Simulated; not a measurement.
# GaCu5: the cost of one run

Computed with an electronic-structure code (reference: DFT PBE, plane waves, PAW, scalar-relativistic, no spin polarisation, unless a step's input says otherwise).

### 1 The system as given

The structure is cubic, space group F-43m (No. 216). The conventional cell has a = 6.498 Å, b = 6.498 Å, c = 6.498 Å, α = 90.00°, β = 90.00°, γ = 90.00°. Ga (site symmetry -43m) has 16 Cu at 2.69 to 2.81 Å as nearest neighbours. Around Cu (site symmetry 3m) lie 6 Cu at 2.30 Å. Cu (site symmetry -43m) has 12 Cu at 2.69 Å and 4 Ga at 2.81 Å as nearest neighbours.

As a file:

```cif
data_structure
_symmetry_space_group_name_H-M 'F-43m'
_symmetry_Int_Tables_number 216
_cell_length_a 6.4975
_cell_length_b 6.4975
_cell_length_c 6.4975
_cell_angle_alpha 90.000
_cell_angle_beta 90.000
_cell_angle_gamma 90.000
_cell_volume 274.31
loop_
_atom_site_label
_atom_site_type_symbol
_atom_site_symmetry_multiplicity
_atom_site_Wyckoff_symbol
_atom_site_fract_x
_atom_site_fract_y
_atom_site_fract_z
_atom_site_occupancy
Ga1 Ga 4 a 0.00000 0.00000 0.00000 1
Cu1 Cu 16 e 0.12500 0.37500 0.12500 1
Cu2 Cu 4 d 0.25000 0.25000 0.75000 1
```

### 2 Reference

Contents of input.yaml:

```yaml
crystal:
  lattice:
    - [0.0, 3.248772, 3.248772]
    - [3.248772, 0.0, 3.248772]
    - [3.248772, 3.248772, 0.0]
  atoms:
    - { symbol: Ga, position: [0.0, 0.0, 0.0] }
    - { symbol: Cu, position: [0.625, 0.625, 0.625] }
    - { symbol: Cu, position: [0.125, 0.625, 0.625] }
    - { symbol: Cu, position: [0.625, 0.625, 0.125] }
    - { symbol: Cu, position: [0.625, 0.125, 0.625] }
    - { symbol: Cu, position: [0.25, 0.25, 0.25] }
  symmetry: { tolerance: 0.0003 }
kpoints:
  mp_grid: { grid: [5, 5, 5], shift: [0, 0, 0] }
magnetization:
  spin_polarized: false
scf:
  occupations: { method: methfessel_paxton, width: 0.0175 }
hamiltonian:
  pseudopotentials: { kind: paw }
  xc: pbe
basis:
  ecutwfc: 420
output:
  forces: true
  stress: true
  eigenvalues: true
  write_density: true
  write_potential: true
  elf: true
  volumetric_format: npy
```

Launch:

```sh
> dft run input.yaml --threads 1 --pin off --max-ram 2560MiB --backend cpu --events-out ev --progress --plain --runs-dir out
```

**Question.** How long does this run take on 1 thread of Intel Xeon 6975P-C (Granite Rapids), shared host, and how much memory does it need?

About 3.9 s, with a peak of 0.4 GiB.
